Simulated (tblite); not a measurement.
# C5H14OSi3: the cost of one run

The runs use tblite 0.8.0 and PySCF 2.14.0, with density-fitted response routines of our own; the level of theory stands in each step. All values are computed, except where a source is named. Atoms count from 0, in the outputs and in this text.

## (1) The starting structure

23 atoms, charge 0, multiplicity 1; geometry from: force field or distance geometry start.

Bonds of the start (Å): C0–C1 1.20, C1–Si2 1.87, Si2–Si3 2.32, Si3–O4 1.65, O4–Si5 1.67, Si5–C6 1.88, Si5–C7 1.88, Si5–C8 1.88, C0–H9 1.07, Si2–H10 1.48, Si2–H11 1.49, Si3–H12 1.48, Si3–H13 1.50, C6–H14 1.10, C6–H15 1.09, C6–H16 1.09, C7–H17 1.09, C7–H18 1.10, C7–H19 1.09, C8–H20 1.11, C8–H21 1.09, C8–H22 1.10.

## (2) Relaxing the molecule with GFN2-xTB

Job settings and geometry (Å):

```
{"job": {"kind": "relax", "xc": "GFN2-xTB", "basis": "xTB"}, "charge": 0, "multiplicity": 1}
C      3.516700     1.424800     0.768200
C      3.295100     0.559100    -0.038500
Si     3.002900    -0.808800    -1.276600
Si     0.988700    -1.879000    -0.840600
O     -0.321700    -0.884000    -1.017400
Si    -1.341000     0.107800    -0.146100
C     -2.564900     0.951900    -1.297300
C     -2.298100    -0.882500     1.128300
C     -0.369300     1.441200     0.761600
H      3.690500     2.203300     1.479600
H      4.111500    -1.786300    -1.228100
H      2.970600    -0.231900    -2.651400
H      0.822400    -3.038500    -1.746300
H      0.984400    -2.425500     0.552200
H     -3.243500     1.607000    -0.726300
H     -3.169600     0.204800    -1.810300
H     -2.040400     1.561500    -2.032400
H     -1.629100    -1.370800     1.838500
H     -2.892900    -1.664300     0.637800
H     -2.983800    -0.238300     1.686400
H     -1.058300     2.116600     1.303600
H      0.204700     2.049100     0.056400
H      0.320400     1.009700     1.498800
```

Launch:

```sh
$ OMP_NUM_THREADS=1 python probes_run.py task.json out
```

This one command runs all jobs of the session in turn.

**Question.** How long does this first job take on 1 thread of Arm Neoverse N1, shared host, and how much memory does it need?

About 4.2 s, with a peak of 0.18 GiB.
